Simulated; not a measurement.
**ScGaTe3: from a guess to a relaxed structure**

Aim: relax a trial structure of ScGaTe3 and see where it ends.

Computed with an electronic-structure code (DFT PBE, scalar-relativistic, plane waves, PAW, unless a step's input says otherwise).

**1. Starting point**

Symmetry: P4/mmm, No. 123, tetragonal system. Conventional cell: a = 4.574 Å, b = 4.574 Å, c = 7.975 Å, α = 90.00°, β = 90.00°, γ = 90.00°. Sc (site symmetry 4/mmm) has 4 Ga at 3.23 Å and 10 Te at 3.98 to 3.99 Å in its first shell of neighbours. Ga (site symmetry 4/mmm) has 2 Te at 2.32 Å in its first shell of neighbours. Te (site symmetry 4/mmm) has 8 Te at 3.64 Å and 2 Sc at 3.99 Å in its first shell of neighbours. Around Te (site symmetry 4mm) lie 1 Ga at 2.32 Å.

Coordinates:

```
Sc Ga Te
1.0
     4.57426    0.00000    0.00000
     0.00000    4.57426    0.00000
     0.00000    0.00000    7.97461
Sc Ga Te
1 1 3
Direct
  0.00000 0.00000 0.50000
  0.50000 0.50000 0.50000
  0.00000 0.00000 0.00000
  0.50000 0.50000 0.20929
  0.50000 0.50000 0.79071
```

The cell is invented: random cell by space group and Wyckoff sites (P4/mmm, No. 123). The dimensions are guesses.

**2. The guess as it stands, on a coarse mesh**

File input.yaml:

```yaml
crystal:
  lattice:
    - [4.57425771, 0.0, 0.0]
    - [0.0, 4.57425771, 0.0]
    - [0.0, 0.0, 7.97461456]
  atoms:
    - { symbol: Sc, position: [0.0, 0.0, 0.5] }
    - { symbol: Ga, position: [0.5, 0.5, 0.5] }
    - { symbol: Te, position: [0.0, 0.0, 0.0] }
    - { symbol: Te, position: [0.5, 0.5, 0.2092854] }
    - { symbol: Te, position: [0.5, 0.5, 0.7907146] }
basis:
  ecutwfc: 420
kpoints:
  mp_grid: { grid: [4, 4, 2] }
hamiltonian:
  xc: pbe
scf:
  occupations: { method: gaussian, width: 0.1 }
  lower_state_search: "off"
output:
  forces: true
  stress: true
  eigenvalues: true
```

Started as:

```
dft run input.yaml --threads 1 --pin off --max-ram 2560MiB --backend cpu --events-out ev --progress --plain --runs-dir out
```

What it wrote, shortened:

```text
[...]
SCF converged after 8 iterations
Free energy (F): -26856.654009 eV
[...]
E sigma→0 (E₀):  -26856.634615 eV
Entropy (-TS):   -0.038787 eV (-7.757 meV/atom)
Fermi energy:    7.540317 eV
[...]
--- Forces (eV/Å), atoms counted from 1 ---
  atom   1  Sc     0.00000000     0.00000000     0.00000000
  atom   2  Ga     0.00000000     0.00000000     0.00000000
  atom   3  Te    -0.00000000    -0.00000000     0.00000000
  atom   4  Te     0.00000000     0.00000000    -1.73903667
  atom   5  Te     0.00000000     0.00000000     1.73903667
[...]
--- Stress (GPa, compression-positive) ---
       -5.337491       0.000000       0.000000
        0.000000      -5.337491       0.000000
        0.000000       0.000000       8.459232
  P = ⅓ Tr σ = -0.7386 GPa (-7.386 kbar)
--- Band table (eV; the first three rows and the last of 12) ---
[...]
```

It took 11 s on 1 thread of Intel Xeon at 2.50GHz (Skylake/Cascade Lake), shared host; peak memory 0.47 GiB.

Read-out: pressure -0.7 GPa, largest force 1.74 eV/Å, gap on this mesh none (metal). A cheap, loose relaxation comes first.

**3. A loose first relaxation**

Changes to input.yaml since step 2:

```diff
@@ -24 +24,6 @@
   eigenvalues: true
+relax:
+  adjacent_minimum: "off"
+  f_tol: 0.04
+  max_steps: 70
+  cell: { stress_tol: 0.4 }
```

Started as:

```
dft run input.yaml --threads 1 --pin off --max-ram 2560MiB --backend cpu --events-out ev --progress --plain --runs-dir out
```

What it wrote:

```text
Warning: RAYON_NUM_THREADS=1 ignored (pool sized by the plan → 1); use --threads N
Engine: dft, x86_64-unknown-linux-gnu
Pseudopotentials: kind: paw
Pseudopotential: Sc, paw, valence charge 11, recommended cutoff 420 eV (normal), Sc.paw
Pseudopotential: Ga, paw, valence charge 13, recommended cutoff 420 eV (normal), Ga.paw
Pseudopotential: Te, paw, valence charge 16, recommended cutoff 420 eV (normal), Te.paw
Functional definition: PBE
  parameter kappa = 0.804
  parameter beta = 0.06672455060314922
  exchange = pbe_x(kappa = kappa, mu = beta*pi^2/3)
  correlation = pbe_c(beta = beta)
Crystal: 5 atoms, lattice volume = 166.860 Å³
Basis set: ecut = 420 eV, 3315 PW (Γ), exchange–correlation on 64×64×108 points (8 copies of the dense FFT grid, shifted against one another)
Bands: 44, of which v1, the nominal top of the filled ones, is band 36 counted from 1 (35 counted from 0)
Symmetry: 16 space group operations
Space group: P4/mmm (ITA 123), of the structure as read, at distance tolerance 5.5e-5 Å
k-points: 12 of 32
Non-local potential: Sc, projectors of the file, l = 0: 3, l = 1: 2, l = 2: 3, l = 3: 1
Non-local potential: Ga, projectors of the file, l = 0: 2, l = 1: 2, l = 2: 3, l = 3: 1
Non-local potential: Te, projectors of the file, l = 0: 2, l = 1: 2, l = 2: 2, l = 3: 2
PAW form: soft (Blöchl's): semilocal exchange-correlation on the pseudo side does not see the compensation charge
PAW one-centre angular grid: Sc, 590 points (default); XC on 64 Gauss nodes
PAW one-centre angular grid: Ga, 590 points (default); XC on 64 Gauss nodes
PAW one-centre angular grid: Te, 590 points (default); XC on 64 Gauss nodes
Initial density: superposition of atomic densities (neutral atoms: chi_scale 0, normalization atom), corrected by the library's trained network
Initial wavefunctions: pseudopotential atomic-orbital guess
Functional: x = pbe(κ = 0.804, μ = 0.2195149727645171), c = pbe(β = 0.06672455060314922)
SCF iter   1: F=—  HF=-26856.673989 eV  |F-HF|=—  |Δ(HF+E_count)|=         —  Δρ=6.86e-3  dr2=3.82e-1  ethr=1.77e-3  ⟨swp⟩=6.6  Hψ=2098  notcnv=0
preconditioner: auto → Kerker (q_TF=auto, 2.372 Å⁻¹)  [metal: Δε(μ)=0.017 eV  Ē_g=9.087 eV  σ=0.100 eV  W_gap=0.10  n_scr=38 (ndim 8)  ℏωp=16.8 eV  f_vac=0.000  D(μ)=7.23/eV (n_scr^D=58)]
SCF iter   2: F=—  HF=-26856.658094 eV  |F-HF|=—  |Δ(HF+E_count)|=   1.59e-2  Δρ=3.52e-3  dr2=1.05e-1  ethr=5.31e-4  ⟨swp⟩=1.2  Hψ=627  notcnv=0
SCF iter   3: F=—  HF=-26856.654192 eV  |F-HF|=—  |Δ(HF+E_count)|=   3.90e-3  Δρ=7.32e-4  dr2=1.40e-3  ethr=1.45e-4  ⟨swp⟩=1.4  Hψ=519  notcnv=0
SCF iter   4: F=—  HF=-26856.654076 eV  |F-HF|=—  |Δ(HF+E_count)|=   1.15e-4  Δρ=3.46e-4  dr2=1.60e-4  ethr=1.95e-6  ⟨swp⟩=2.0  Hψ=720  notcnv=0
SCF iter   5: F=—  HF=-26856.654086 eV  |F-HF|=—  |Δ(HF+E_count)|=   9.72e-6  Δρ=1.59e-4  dr2=5.32e-5  ethr=2.23e-7  ⟨swp⟩=2.0  Hψ=718  notcnv=0
SCF iter   6: F=—  HF=-26856.654002 eV  |F-HF|=—  |Δ(HF+E_count)|=   8.39e-5  Δρ=6.55e-5  dr2=1.16e-5  ethr=7.38e-8  ⟨swp⟩=2.0  Hψ=716  notcnv=0
SCF iter   7: F=—  HF=-26856.654008 eV  |F-HF|=—  |Δ(HF+E_count)|=   6.11e-6  Δρ=2.03e-5  dr2=1.17e-6  ethr=1.61e-8  ⟨swp⟩=2.0  Hψ=624  notcnv=0
SCF iter   8: F=-26856.654009 eV  HF=-26856.654009 eV  |F-HF|=2.15e-8  |Δ(HF+E_count)|=   4.80e-7  Δρ=4.77e-6  dr2=4.96e-8  ethr=1.39e-10  ⟨swp⟩=8.4  Hψ=2477  notcnv=0
SCF 1 converged in 8 iterations: F = -26856.654009 eV  dr2 = 4.96e-8
relax step   1: F+E_penalty+E_count = -26856.65400883 eV  Δ(F+E_penalty+E_count) = +0.000e0 eV  max|allowed force component| = 1.739e0 eV/Å  Δτ_max = 0.0000 Å  P = -0.739 GPa  Ω = 166.860 Å³  (8 SCF iters, dr2 threshold 1.00e-7 eV, accepted)
Crystal: 5 atoms, lattice volume = 155.743 Å³
Basis set: ecut = 420 eV, 3035 PW (Γ), exchange–correlation on 64×64×108 points (8 copies of the dense FFT grid, shifted against one another)
Initial density: handed on by an earlier stage of this run
Initial wavefunctions: those handed on with the density
SCF iter   1: F=—  HF=-26857.916715 eV  |F-HF|=—  |Δ(HF+E_count)|=         —  Δρ=2.43e-2  dr2=6.00e0  ethr=3.10e-3  ⟨swp⟩=7.8  Hψ=2310  notcnv=0
preconditioner: auto → Kerker (q_TF=auto, 2.399 Å⁻¹)  [metal: Δε(μ)=0.008 eV  Ē_g=9.098 eV  σ=0.100 eV  W_gap=0.04  n_scr=38 (ndim 8)  ℏωp=17.3 eV  f_vac=0.000  D(μ)=7.89/eV (n_scr^D=66)]
SCF iter   2: F=—  HF=-26857.659704 eV  |F-HF|=—  |Δ(HF+E_count)|=   2.57e-1  Δρ=1.26e-2  dr2=1.86e0  ethr=3.10e-3  ⟨swp⟩=1.1  Hψ=625  notcnv=0  defer=3
SCF iter   3: F=—  HF=-26857.532271 eV  |F-HF|=—  |Δ(HF+E_count)|=   1.27e-1  Δρ=3.38e-3  dr2=9.86e-2  ethr=2.58e-3  ⟨swp⟩=2.0  Hψ=567  notcnv=0  defer=5
SCF iter   4: F=—  HF=-26857.524769 eV  |F-HF|=—  |Δ(HF+E_count)|=   7.50e-3  Δρ=1.79e-3  dr2=1.22e-2  ethr=1.37e-4  ⟨swp⟩=2.1  Hψ=853  notcnv=0  defer=13
SCF iter   5: F=—  HF=-26857.522218 eV  |F-HF|=—  |Δ(HF+E_count)|=   2.55e-3  Δρ=8.82e-4  dr2=2.08e-3  ethr=1.69e-5  ⟨swp⟩=2.0  Hψ=631  notcnv=0  defer=13
SCF iter   6: F=—  HF=-26857.522428 eV  |F-HF|=—  |Δ(HF+E_count)|=   2.10e-4  Δρ=2.95e-4  dr2=1.89e-4  ethr=2.89e-6  ⟨swp⟩=2.0  Hψ=719  notcnv=0  defer=13
SCF iter   7: F=—  HF=-26857.522417 eV  |F-HF|=—  |Δ(HF+E_count)|=   1.09e-5  Δρ=1.01e-4  dr2=2.89e-5  ethr=2.63e-7  ⟨swp⟩=2.0  Hψ=740  notcnv=0  defer=14
SCF iter   8: F=—  HF=-26857.522417 eV  |F-HF|=—  |Δ(HF+E_count)|=   5.03e-8  Δρ=1.86e-5  dr2=8.21e-7  ethr=4.02e-8  ⟨swp⟩=2.0  Hψ=630  notcnv=0  defer=14
SCF iter   9: F=-26857.522417 eV  HF=-26857.522417 eV  |F-HF|=1.06e-7  |Δ(HF+E_count)|=   2.10e-7  Δρ=6.05e-6  dr2=9.15e-8  ethr=6.94e-10  ⟨swp⟩=11.5  Hψ=2490  notcnv=0
SCF 2 converged in 9 iterations: F = -26857.522417 eV  dr2 = 9.15e-8
relax step   2: F+E_penalty+E_count = -26857.52241662 eV  Δ(F+E_penalty+E_count) = -8.684e-1 eV  max|allowed force component| = 1.273e0 eV/Å  Δτ_max = 0.0501 Å  P = -1.678 GPa  Ω = 155.743 Å³  energy of the carried Pulay correction = +1.785e-3 eV  (9 SCF iters, dr2 threshold 5.00e-7 eV, accepted)
Crystal: 5 atoms, lattice volume = 140.877 Å³
Basis set: ecut = 420 eV, 2763 PW (Γ), exchange–correlation on 64×64×108 points (8 copies of the dense FFT grid, shifted against one another)
SCF iter   1: F=—  HF=-26858.770774 eV  |F-HF|=—  |Δ(HF+E_count)|=         —  Δρ=2.99e-2  dr2=9.70e0  ethr=3.10e-3  ⟨swp⟩=7.3  Hψ=2144  notcnv=0
preconditioner: auto → Kerker (q_TF=auto, 2.440 Å⁻¹)  [metal: Δε(μ)=0.082 eV  Ē_g=9.300 eV  σ=0.100 eV  W_gap=0.42  n_scr=38 (ndim 8)  ℏωp=18.2 eV  f_vac=0.000  D(μ)=3.47/eV (n_scr^D=16)]
SCF iter   2: F=—  HF=-26858.306138 eV  |F-HF|=—  |Δ(HF+E_count)|=   4.65e-1  Δρ=1.85e-2  dr2=4.31e0  ethr=3.10e-3  ⟨swp⟩=2.0  Hψ=651  notcnv=0  defer=9
preconditioner: auto → Resta (q_TF=auto, 2.440 Å⁻¹)  ε∞=4.8  [insulator: Δε(μ)=0.214 eV  Ē_g=9.300 eV  σ=0.100 eV  W_gap=0.86  n_scr=38 (ndim 8)  ℏωp=18.2 eV  f_vac=0.000  D(μ)=1.88/eV (n_scr^D=8)  ε∞_Penn≈4.8]
SCF iter   3: F=—  HF=-26858.021089 eV  |F-HF|=—  |Δ(HF+E_count)|=   2.85e-1  Δρ=7.05e-3  dr2=3.23e-1  ethr=3.10e-3  ⟨swp⟩=3.0  Hψ=759  notcnv=0  defer=11
SCF iter   4: F=—  HF=-26857.990622 eV  |F-HF|=—  |Δ(HF+E_count)|=   3.05e-2  Δρ=1.81e-3  dr2=4.63e-3  ethr=4.49e-4  ⟨swp⟩=2.3  Hψ=908  notcnv=0  defer=20
SCF iter   5: F=—  HF=-26857.989013 eV  |F-HF|=—  |Δ(HF+E_count)|=   1.61e-3  Δρ=9.19e-4  dr2=1.76e-3  ethr=6.43e-6  ⟨swp⟩=3.0  Hψ=958  notcnv=0  defer=20
SCF iter   6: F=—  HF=-26857.988590 eV  |F-HF|=—  |Δ(HF+E_count)|=   4.23e-4  Δρ=2.36e-4  dr2=2.68e-4  ethr=2.45e-6  ⟨swp⟩=2.1  Hψ=691  notcnv=0  defer=20
SCF iter   7: F=—  HF=-26857.988661 eV  |F-HF|=—  |Δ(HF+E_count)|=   7.10e-5  Δρ=1.01e-4  dr2=3.30e-5  ethr=3.73e-7  ⟨swp⟩=2.3  Hψ=770  notcnv=0  defer=20
SCF iter   8: F=—  HF=-26857.988667 eV  |F-HF|=—  |Δ(HF+E_count)|=   5.85e-6  Δρ=3.21e-5  dr2=3.41e-6  ethr=4.58e-8  ⟨swp⟩=2.0  Hψ=610  notcnv=0  defer=20
SCF iter   9: F=-26857.988667 eV  HF=-26857.988667 eV  |F-HF|=1.02e-7  |Δ(HF+E_count)|=   6.25e-7  Δρ=7.78e-6  dr2=1.96e-7  ethr=6.94e-10  ⟨swp⟩=12.3  Hψ=2716  notcnv=0
SCF 3 converged in 9 iterations: F = -26857.988667 eV  dr2 = 1.96e-7
relax step   3: F+E_penalty+E_count = -26857.98866731 eV  Δ(F+E_penalty+E_count) = -4.663e-1 eV  max|allowed force component| = 6.277e-1 eV/Å  Δτ_max = 0.1738 Å  P = +0.776 GPa  Ω = 140.877 Å³  energy of the carried Pulay correction = +4.375e-3 eV  (9 SCF iters, dr2 threshold 5.00e-7 eV, accepted)
[... 12 lines left out ...]
relax step   4: F+E_penalty+E_count = -26858.00803029 eV  Δ(F+E_penalty+E_count) = -1.936e-2 eV  max|allowed force component| = 2.527e-1 eV/Å  Δτ_max = 0.1452 Å  P = +3.231 GPa  Ω = 132.714 Å³  energy of the carried Pulay correction = +5.907e-3 eV  (8 SCF iters, dr2 threshold 5.00e-7 eV, accepted)
[... 14 lines left out ...]
relax step   5: F+E_penalty+E_count = -26858.08294172 eV  Δ(F+E_penalty+E_count) = -7.491e-2 eV  max|allowed force component| = 3.059e-1 eV/Å  Δτ_max = 0.0866 Å  P = -1.049 GPa  Ω = 143.761 Å³  energy of the carried Pulay correction = +3.853e-3 eV  (9 SCF iters, dr2 threshold 5.00e-7 eV, accepted)
[... 12 lines left out ...]
relax step   6: F+E_penalty+E_count = -26858.10908831 eV  Δ(F+E_penalty+E_count) = -2.615e-2 eV  max|allowed force component| = 3.753e-2 eV/Å  Δτ_max = 0.0408 Å  P = -0.357 GPa  Ω = 141.524 Å³  energy of the carried Pulay correction = +4.257e-3 eV  (7 SCF iters, dr2 threshold 5.00e-7 eV, accepted)
[... 11 lines left out ...]
relax step   7: F+E_penalty+E_count = -26858.11420495 eV  Δ(F+E_penalty+E_count) = -5.117e-3 eV  max|allowed force component| = 5.951e-3 eV/Å  Δτ_max = 0.0112 Å  P = +0.042 GPa  Ω = 140.482 Å³  energy of the carried Pulay correction = +4.447e-3 eV  (7 SCF iters, dr2 threshold 5.00e-7 eV, accepted)
Basis set: ecut = 420 eV, 2765 PW (Γ), exchange–correlation on 60×60×120 points (8 copies of the dense FFT grid, shifted against one another)
Initial wavefunctions: pseudopotential atomic-orbital guess (no wavefunctions were taken with the density)
iter 1 solved again at ethr=2.29e-7 eV; its pass at ethr=3.10e-3 eV (dr2=1.65e-4 eV) is discarded
SCF iter   1: F=—  HF=-26858.111244 eV  |F-HF|=—  |Δ(HF+E_count)|=         —  Δρ=3.28e-4  dr2=8.77e-6  ethr=2.29e-7  ⟨swp⟩=3.2  Hψ=3327  notcnv=0
preconditioner: auto → Kerker (q_TF=auto, 2.441 Å⁻¹)  [metal: Δε(μ)=0.074 eV  Ē_g=9.310 eV  σ=0.100 eV  W_gap=0.35  n_scr=38 (ndim 8)  ℏωp=18.3 eV  f_vac=0.000  D(μ)=6.40/eV (n_scr^D=54)]
SCF iter   2: F=—  HF=-26858.111705 eV  |F-HF|=—  |Δ(HF+E_count)|=   4.61e-4  Δρ=1.84e-4  dr2=6.56e-6  ethr=1.22e-8  ⟨swp⟩=2.0  Hψ=720  notcnv=0
SCF iter   3: F=—  HF=-26858.111853 eV  |F-HF|=—  |Δ(HF+E_count)|=   1.48e-4  Δρ=4.19e-5  dr2=2.49e-7  ethr=9.11e-9  ⟨swp⟩=2.0  Hψ=717  notcnv=0
SCF iter   4: F=—  HF=-26858.111862 eV  |F-HF|=—  |Δ(HF+E_count)|=   8.55e-6  Δρ=7.60e-6  dr2=5.58e-8  ethr=3.46e-10  ⟨swp⟩=2.0  Hψ=735  notcnv=0
SCF iter   5: F=—  HF=-26858.111862 eV  |F-HF|=—  |Δ(HF+E_count)|=   1.52e-7  Δρ=2.03e-6  dr2=6.94e-9  ethr=7.75e-11  ⟨swp⟩=2.0  Hψ=728  notcnv=0
SCF iter   6: F=-26858.111862 eV  HF=-26858.111862 eV  |F-HF|=7.20e-10  |Δ(HF+E_count)|=   2.52e-9  Δρ=6.49e-7  dr2=1.05e-9  ethr=4.44e-12  ⟨swp⟩=5.6  Hψ=1862  notcnv=0
SCF 8 converged in 6 iterations: F = -26858.111862 eV  dr2 = 1.05e-9
relax step   8: F+E_penalty+E_count = -26858.11186177 eV  Δ(F+E_penalty+E_count) = +2.343e-3 eV  max|allowed force component| = 5.535e-3 eV/Å  Δτ_max = 0.0000 Å  P = +0.029 GPa  Ω = 140.482 Å³  stress off target by 3.11e-2 GPa  SCF on the basis re-selected at this cell (its energy is not comparable with the rows above)  (6 SCF iters)
basis re-selected at this cell: Δ(F+E_penalty+E_count) = +2.343e-3 eV, ΔP = -0.013 GPa vs the last step (what re-selecting the basis moved, of the pressure what is left beyond the Pulay correction that the steps carried, after the strain that the cell walked since its last selection, with what the two solves' SCF thresholds leave and, on support functions, any second-order correction that the steps lacked; it is no measure of the basis error at this ecutwfc). The dense FFT grid was sized anew with the basis: this SCF ran on 30×30×60 points, the steps before it on 32×32×54, so part of this shift can come from that change (see relax.cell in the input reference). This SCF's stress stands 3.11e-2 GPa from its target on what of the cell is left free (relax.cell.stress_tol is 4.00e-1 GPa) and its largest allowed force component is 5.54e-3 eV/Å (relax.f_tol is 4.00e-2 eV/Å): within both
SCF converged after 6 iterations
Free energy (F): -26858.111862 eV
Harris-Foulkes:  -26858.111862 eV  (|F-HF|=7.20e-10)
Internal energy: -26858.079879 eV  (E = F + TS)
E sigma→0 (E₀):  -26858.095870 eV
Entropy (-TS):   -0.031983 eV (-6.397 meV/atom)
Fermi energy:    9.633526 eV
--- Per-component energies (eV) ---
  E_band       = -968.720686
  E_kinetic    = 915.118670
  E_local      = -6467.494567  (includes V_loc(G=0)·N_el)
  E_nonlocal   = -427.185612
  E_hartree    = 3584.113522
  E_xc         = -546.111271
  E_vxc        = -499.079537  (∫ρ·V_xc dr)
  E_paw        = -16926.032759  (= ΣΔE_a)
  E_vpaw       = -1658.307217  (= ΣTr[D̂ρ^β])
  E_aug_tail   = -0.000687  (compensation charges beyond the density's cutoff)
  E_ewald      = -6990.487175
  E_smearing   = -0.031983  (= −TS)
  E_closure    = -0.000000  (closes the sum)
  Σ components = -26858.111862   (vs F -26858.111862, Δ=0.00e0)
--- Forces (eV/Å), atoms counted from 1 ---
  atom   1  Sc    -0.00000000     0.00000000     0.00000000
  atom   2  Ga     0.00000000    -0.00000000    -0.00000000
  atom   3  Te     0.00000000     0.00000000     0.00000000
  atom   4  Te    -0.00000000     0.00000000    -0.00553511
  atom   5  Te     0.00000000     0.00000000     0.00553511
  max |Σ_I F_I| component: 8.67e-19 eV/Å
--- Stress (GPa, compression-positive) ---
        0.027702      -0.000000       0.000000
       -0.000000       0.027702       0.000000
        0.000000       0.000000       0.031065
  P = ⅓ Tr σ = 0.0288 GPa (0.288 kbar)
--- Band table (eV; the first three rows and the last of 12) ---
  k-point 0: bands = ["-41.0130", "-27.7419", "-27.7184", "-27.7003", "-27.7003", "-27.6992", "-27.6992", "-27.6846", "-27.6596", "-27.6596", "-27.6528", "-27.6493", "-27.6444", "-27.6385", "-27.6169", "-27.6026", "-19.8634", "-19.4723", "-19.4723", "-5.0719", "-4.8839", "-4.8839", "-4.8709", "-4.8435", "-3.8151", "-1.9167", "-0.3654", "2.8341", "6.3044", "6.4245", "6.4245", "7.7969", "8.5673", "8.5673", "8.7156", "9.5981", "10.4073", "10.4073", "10.7923", "10.8951", "11.0513", "11.0513", "12.7381", "12.9419"]
  k-point 1: bands = ["-41.0130", "-27.7415", "-27.7189", "-27.7003", "-27.7003", "-27.6992", "-27.6992", "-27.6846", "-27.6596", "-27.6596", "-27.6527", "-27.6493", "-27.6444", "-27.6385", "-27.6169", "-27.6026", "-19.8634", "-19.4723", "-19.4723", "-5.0534", "-4.8839", "-4.8839", "-4.8709", "-4.8435", "-3.8330", "-2.0693", "-0.0523", "2.8184", "5.3957", "6.4563", "6.4563", "7.8521", "8.4031", "8.4031", "9.6051", "9.7790", "10.4391", "10.4391", "10.8951", "11.6909", "11.6909", "12.1843", "12.2997", "12.2997"]
  k-point 2: bands = ["-41.0124", "-27.7411", "-27.7187", "-27.7032", "-27.7027", "-27.6973", "-27.6972", "-27.6827", "-27.6691", "-27.6623", "-27.6466", "-27.6461", "-27.6427", "-27.6312", "-27.6175", "-27.6065", "-19.8626", "-19.4844", "-19.4719", "-5.0581", "-4.8873", "-4.8832", "-4.8637", "-4.8331", "-3.3635", "-1.6868", "-0.7183", "2.5918", "5.7392", "6.2429", "6.9207", "7.0587", "7.3233", "8.8368", "9.1707", "9.3630", "9.8267", "9.9220", "10.7224", "10.9633", "11.1325", "11.3383", "11.5392", "13.6637"]
  k-point 11: bands = ["-41.0109", "-27.7390", "-27.7173", "-27.7017", "-27.7017", "-27.7010", "-27.7010", "-27.6838", "-27.6584", "-27.6584", "-27.6406", "-27.6403", "-27.6399", "-27.6398", "-27.6182", "-27.6164", "-19.8599", "-19.4921", "-19.4921", "-5.0383", "-4.8917", "-4.8917", "-4.8761", "-4.8062", "-1.7714", "-1.1881", "-1.1437", "4.0699", "4.0699", "4.1645", "5.4110", "6.1066", "6.1066", "7.1219", "9.1086", "9.1086", "9.4626", "9.4626", "10.8173", "10.8434", "11.5571", "11.5571", "11.6051", "12.0852"]
--- Relaxed structure (7 steps of the walk, 7 accepted, 1 SCFs on fresh bases) ---
  F+E_penalty+E_count = -26858.11186177 eV   max|allowed force component| = 5.535e-3 eV/Å   (the final SCF, on the basis selected at the relaxed cell)
  cell:  # Å, volume = 140.4820 Å³
    - [4.055220638699836, 1.0401376529109238e-33, 0.0]
    - [1.0401376529109238e-33, 4.055220638699836, 0.0]
    - [0.0, 0.0, 8.542634843285411]
  atoms:
    - { symbol: Sc, position: [-1.035157969752497e-34, 3.1043226372860466e-35, 0.5] }
    - { symbol: Ga, position: [0.49999999999999994, 0.49999999999999994, 0.5] }
    - { symbol: Te, position: [1.198309654848537e-34, -2.7507176746282977e-35, 8.701227942366192e-19] }
    - { symbol: Te, position: [0.49999999999999994, 0.49999999999999994, 0.1922718954815477] }
    - { symbol: Te, position: [0.49999999999999994, 0.49999999999999994, 0.8077281045184523] }
```

Wall time 2 min (1 thread of Intel Xeon at 2.50GHz (Skylake/Cascade Lake), shared host); peak memory 0.49 GiB.

Step by step:

| step | energy from step 1 (eV/cell) | largest force component (eV/Å) | pressure (GPa) | volume (Å³) |
| --- | --- | --- | --- | --- |
| 1 | 0.0000 | 1.7390 | -0.74 | 166.86 |
| 2 | -0.8684 | 1.2728 | -1.68 | 155.74 |
| 3 | -1.3347 | 0.6277 | 0.78 | 140.88 |
| 4 | -1.3540 | 0.2527 | 3.23 | 132.71 |
| 5 | -1.4289 | 0.3059 | -1.05 | 143.76 |
| 6 | -1.4551 | 0.0375 | -0.36 | 141.52 |
| 7 | -1.4602 | 0.0060 | 0.04 | 140.48 |
| 8 | -1.4579 | 0.0055 | 0.03 | 140.48 |

Step 1 is the start. Step 8 repeats the geometry before it on a plane-wave basis chosen anew for that cell, so its energy need not be comparable with the rows above.

|  | before | after | change |
| --- | --- | --- | --- |
| a (Å) | 4.574 | 4.055 | -11.3 % |
| b (Å) | 4.574 | 4.055 | -11.3 % |
| c (Å) | 7.975 | 8.543 | +7.1 % |
| volume (Å³/atom) | 33.37 | 28.10 | -15.8 % |
| shortest distance (Å) | 2.318 | 2.629 | +13.4 % |
| space group (0.01 Å) | P4/mmm | P4/mmm | same |

Forces and stress were held to the start's 16 operations: a distortion of lower symmetry was not tested.

(Continued in part 2 of 3.)
